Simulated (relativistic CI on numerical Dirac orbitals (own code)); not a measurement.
# Fl XCVIII (Fl⁹⁷⁺): levels and lines, part 2 of 2

Aim: the low levels of Fl⁹⁷⁺, their labels and the strongest lines; further runs change one setting each.

Calculated with an in-house relativistic CI code, version 4; Dirac-Coulomb-Breit CI, KLI orbitals optimised for each configuration.

## (4) Without the Breit term

The run's settings:

```ini
atom Fl  Z=114  charge=97  electrons=17
nucleus A=290  rms_radius_fm=6.1036
hamiltonian dirac-coulomb  breit=off  qed=on  c_scale=1
orbitals kli  potential=per-configuration
slater_scale 1
correlation none
mixing on
configurations
  [Ne] 3s2 3p5
  [Ne] 3s2 3p4 3d
  [Ne] 3s 3p6
  [Ne] 3s 3p5 3d
  [Ne] 3s 3p4 3d2
  [Ne] 3p6 3d
  [Ne] 3s2 3p4 4s
  [Ne] 3s2 3p3 3d 4p
  [Ne] 3s2 3p4 4p
  [Ne] 3s 3p4 3d 4s
  [Ne] 3s2 3p4 4d
  [Ne] 3p6 4s
  [Ne] 3s2 3p4 4f
  [Ne] 3s 3p5 4s
  [Ne] 3p6 4p
  [Ne] 3s 3p5 4p
  [Ne] 3s2 3p4 5s
  [Ne] 3p5 3d 4p
  [Ne] 3s2 3p3 4s 4p
  [Ne] 3s 3p5 4d
  [Ne] 3s2 3p4 5p
  [Ne] 3s 3p5 4f
  [Ne] 3s2 3p4 5d
  [Ne] 3s2 3p4 5f
  [Ne] 3s2 3p4 5g
  [Ne] 3s 3p4 4s2
  [Ne] 3s2 3p4 6s
  [Ne] 3s2 3p4 6p
  [Ne] 3s2 3p3 3d2
  [Ne] 3s2 3p2 3d3
  [Ne] 3s 3p3 3d3
  [Ne] 3s2 3p2 3d2 4s
  [Ne] 3s2 3p2 3d2 4p
  [Ne] 3s2 3p2 3d2 4d
  [Ne] 3p5 3d2
  [Ne] 3p4 3d3
  [Ne] 3p4 3d2 4s
  [Ne] 3p4 3d2 4p
  [Ne] 3p4 3d2 4d
  [Ne] 3s2 3p3 3d 4s
  [Ne] 3s 3p3 3d2 4s
  [Ne] 3s2 3p2 3d 4s2
  [Ne] 3s2 3p2 3d 4s 4p
  [Ne] 3s2 3p2 3d 4s 4d
  [Ne] 3p5 3d 4s
  [Ne] 3p4 3d 4s2
  [Ne] 3p4 3d 4s 4p
  [Ne] 3p4 3d 4s 4d
  [Ne] 3s2 3p3 4s2
  [Ne] 3s 3p3 3d 4s2
  [Ne] 3s2 3p2 4s2 4p
  [Ne] 3s2 3p2 4s2 4d
  [Ne] 3s2 3p3 4p2
  [Ne] 3s2 3p2 3d 4p2
  [Ne] 3s 3p3 3d 4p2
  [Ne] 3s2 3p2 4s 4p2
  [Ne] 3s2 3p2 4p3
  [Ne] 3s2 3p2 4p2 4d
end
```

Results of the run:

```text
status: converged
levels [i, E_cm, J2, conf, term, w_term, w_jj]:
  - [0, 0, 3, "3s2 3p5", "2P*", 0.9978, 0.9978]
  - [1, 3381460.9, 3, "3s2 3p4 3d", "2D", 0.3429, 0.9987]
  - [2, 3497271, 1, "3s2 3p4 3d", "4P", 0.5356, 0.9981]
  - [3, 3500881.4, 5, "3s2 3p4 3d", "4D", 0.3036, 0.9967]
  - [4, 3520781.8, 7, "3s2 3p4 3d", "2F", 0.3825, 0.999]
  - [5, 3789901.8, 3, "3s2 3p4 3d", "2D", 0.6557, 0.9975]
  - [6, 6975719.9, 3, "3s2 3p3 3d2", "4F*", 0.2703, 0.9988]
  - [7, 7086913.1, 1, "3s2 3p3 3d2", "4D*", 0.4778, 0.9985]
  - [8, 7091458.9, 5, "3s2 3p3 3d2", "2F*", 0.2493, 0.9972]
  - [9, 7104539.2, 7, "3s2 3p3 3d2", "2G*", 0.274, 0.9979]
  - [10, 7444305.1, 3, "3s2 3p3 3d2", "2P*", 0.2459, 0.9969]
  - [11, 8151011.6, 7, "3s2 3p4 3d", "2F", 0.4957, 0.9991]
  - "... 388 more rows left out ..."
n_levels_all: 10106
total_energy [Ha]: -35741.504163
configurations [conf, odd, states, E_av_cm, breit_Ha, qed_Ha, corr_Ha]:
  - ["3s2 3p5", 1, 6, 8.93627e+06, 69.41, 59.32, "-"]
  - ["3s2 3p4 3d", 0, 150, 2.42303e+07, 68.59, 59.07, "-"]
  - ["3s 3p6", 0, 2, 2.98775e+07, 69.46, 58.57, "-"]
  - ["3s 3p5 3d", 1, 120, 4.50284e+07, 68.63, 58.32, "-"]
  - ["3s 3p4 3d2", 0, 1350, 6.02964e+07, 67.83, 58.07, "-"]
  - ["3p6 3d", 0, 10, 6.61568e+07, 68.71, 57.56, "-"]
  - ["3s2 3p4 4s", 0, 30, 6.59488e+07, 68.54, 59.45, "-"]
  - ["3s2 3p3 3d 4p", 0, 1200, 8.94497e+07, 67.73, 58.92, "-"]
  - ["3s2 3p4 4p", 1, 90, 7.41487e+07, 68.55, 59.17, "-"]
  - ["3s 3p4 3d 4s", 0, 600, 1.01986e+08, 67.75, 58.44, "-"]
  - ["3s2 3p4 4d", 0, 150, 8.03489e+07, 68.25, 59.07, "-"]
  - ["3p6 4s", 0, 2, 1.08047e+08, 68.66, 57.93, "-"]
  - ["3s2 3p4 4f", 1, 210, 8.27559e+07, 68.07, 59.06, "-"]
  - ["3s 3p5 4s", 1, 24, 8.68326e+07, 68.58, 58.69, "-"]
  - "... 44 more rows left out ..."
ionisation_energy [eV]: 16383.8
```

Run time: 20 s. Hardware: 1 thread of Arm Neoverse N1, shared host.

How the levels moved (eV, from the main run's lowest level):

```csv
level,main run,shift
3p4 3d [3p3/2^2 3d3/2] J=3/2,416.98,+2.27
3p4 3d [3p3/2^2 3d3/2] J=5/2,428.86,+5.19
3p4 3d [3p3/2^2 3d3/2] J=7/2,429.43,+7.09
3p4 3d [3p3/2^2 3d3/2] J=1/2,430.69,+2.91
3p4 3d [3p3/2^2 3d3/2] J=3/2 (ii),467.55,+2.34
3p3 3d2 [3p3/2 3d3/2^2] J=3/2°,860.19,+4.69
3p3 3d2 [3p3/2 3d3/2^2] J=7/2°,871.13,+9.72
3p3 3d2 [3p3/2 3d3/2^2] J=5/2°,871.48,+7.75
3p3 3d2 [3p3/2 3d3/2^2] J=1/2°,873.16,+5.50
3p3 3d2 [3p3/2 3d3/2^2] J=3/2° (ii),920.12,+2.86
3p4 3d [3p3/2^2 3d5/2] J=7/2,994.76,+15.83
3p4 3d [3p3/2^2 3d5/2] J=9/2,996.41,+17.15
```

## (5) Without configuration mixing

The settings differ from step 4 so:

```diff
@@ -2,3 +2,3 @@
 nucleus A=290  rms_radius_fm=6.1036
-hamiltonian dirac-coulomb  breit=off  qed=on  c_scale=1
+hamiltonian dirac-coulomb  breit=on  qed=on  c_scale=1
 orbitals kli  potential=per-configuration
@@ -6,3 +6,3 @@
 correlation none
-mixing on
+mixing off
 configurations
```

Results of the run:

```text
status: converged
levels [i, E_cm, J2, conf, term, w_term, w_jj]:
  - [0, 0, 3, "3s2 3p5", "2P*", 1, 1]
  - [1, 3337945.9, 3, "3s2 3p4 3d", "2D", 0.3422, 0.9998]
  - [2, 3432364.3, 5, "3s2 3p4 3d", "4D", 0.3048, 0.9974]
  - [3, 3436074.8, 7, "3s2 3p4 3d", "2F", 0.3826, 0.9999]
  - [4, 3452206.5, 1, "3s2 3p4 3d", "4P", 0.5356, 0.9991]
  - [5, 3754924.8, 3, "3s2 3p4 3d", "2D", 0.6577, 0.999]
  - [6, 6893309, 3, "3s2 3p3 3d2", "4F*", 0.2705, 0.9993]
  - [7, 6980507.8, 7, "3s2 3p3 3d2", "2G*", 0.2737, 0.9982]
  - [8, 6986198.5, 5, "3s2 3p3 3d2", "2F*", 0.2489, 0.9975]
  - [9, 7003459.1, 1, "3s2 3p3 3d2", "4D*", 0.4782, 0.999]
  - [10, 7376986.8, 3, "3s2 3p3 3d2", "2P*", 0.2454, 0.9974]
  - [11, 7994012.1, 7, "3s2 3p4 3d", "2F", 0.4961, 0.9998]
  - "... 388 more rows left out ..."
n_levels_all: 10106
total_energy [Ha]: -35671.438494
configurations [conf, odd, states, E_av_cm, breit_Ha, qed_Ha, corr_Ha]:
  - ["3s2 3p5", 1, 6, 8.79296e+06, 69.41, 59.32, "-"]
  - ["3s2 3p4 3d", 0, 150, 2.39062e+07, 68.59, 59.07, "-"]
  - ["3s 3p6", 0, 2, 2.97442e+07, 69.46, 58.57, "-"]
  - ["3s 3p5 3d", 1, 120, 4.4713e+07, 68.63, 58.32, "-"]
  - ["3s 3p4 3d2", 0, 1350, 5.98051e+07, 67.83, 58.07, "-"]
  - ["3p6 3d", 0, 10, 6.58599e+07, 68.71, 57.56, "-"]
  - ["3s2 3p4 4s", 0, 30, 6.56134e+07, 68.54, 59.45, "-"]
  - ["3s2 3p3 3d 4p", 0, 1200, 8.89377e+07, 67.73, 58.92, "-"]
  - ["3s2 3p4 4p", 1, 90, 7.38167e+07, 68.55, 59.17, "-"]
  - ["3s 3p4 3d 4s", 0, 600, 1.01477e+08, 67.75, 58.44, "-"]
  - ["3s2 3p4 4d", 0, 150, 7.99509e+07, 68.25, 59.07, "-"]
  - ["3p6 4s", 0, 2, 1.07739e+08, 68.66, 57.93, "-"]
  - ["3s2 3p4 4f", 1, 210, 8.23176e+07, 68.07, 59.06, "-"]
  - ["3s 3p5 4s", 1, 24, 8.65058e+07, 68.58, 58.69, "-"]
  - "... 44 more rows left out ..."
```

It took 24 s on 1 thread of Arm Neoverse N1, shared host.

How the levels moved (eV, from the main run's lowest level):

```csv
level,main run,shift
3p4 3d [3p3/2^2 3d3/2] J=3/2,416.98,-3.12
3p4 3d [3p3/2^2 3d3/2] J=5/2,428.86,-3.30
3p4 3d [3p3/2^2 3d3/2] J=7/2,429.43,-3.41
3p4 3d [3p3/2^2 3d3/2] J=1/2,430.69,-2.67
3p4 3d [3p3/2^2 3d3/2] J=3/2 (ii),467.55,-1.99
3p3 3d2 [3p3/2 3d3/2^2] J=3/2°,860.19,-5.53
3p3 3d2 [3p3/2 3d3/2^2] J=7/2°,871.13,-5.66
3p3 3d2 [3p3/2 3d3/2^2] J=5/2°,871.48,-5.30
3p3 3d2 [3p3/2 3d3/2^2] J=1/2°,873.16,-4.85
3p3 3d2 [3p3/2 3d3/2^2] J=3/2° (ii),920.12,-5.49
3p4 3d [3p3/2^2 3d5/2] J=7/2,994.76,-3.63
3p4 3d [3p3/2^2 3d5/2] J=9/2,996.41,-3.69
```

## (6) The runs side by side

What follows sums up all 2 parts.

| run | time | mean size of shift, levels followed (cm⁻¹) | lowest level | ionisation energy (eV) |
| --- | --- | --- | --- | --- |
| main run | 25 s | 0 | 3p5 2P°3/2 | 16357 |
| correlation estimate p86 | 25 s | 4152 | 3p5 2P°3/2 | 16359 |
| without the Breit term | 20 s | 55996 | 3p5 2P°3/2 | 16384 |
| without configuration mixing | 24 s | 32697 | 3p5 2P°3/2 | - |

## (7) Summary of results

| quantity | value |
| --- | --- |
| lowest level | 3p5 2P°3/2 |
| first excitation | 3p4 3d [3p3/2^2 3d3/2] J=3/2, 416.98 eV |
| lowest level of the other parity | 3p4 3d [3p3/2^2 3d3/2] J=3/2, 416.98 eV |
| levels in the model | 10106 |
| fastest E1 line (by rate) to the lowest level among the lowest 400 of 10106 levels | 0.3305 nm, from 3p4 3d [3p1/2 3p3/2^3 3d3/2] J=5/2 (ii) |
| ionisation energy | 16357 eV |

In words: 3p5 2P°3/2 comes out lowest; its LS label holds 100 % and its jj label 100 %; over the low levels the means are 47 and 100 %, so jj coupling describes them better. The largest mover is «without the Breit term» (55996 cm⁻¹ on average). The first configuration was taken from a lighter ion with as many electrons. Lifetimes count radiative decay inside the model alone.
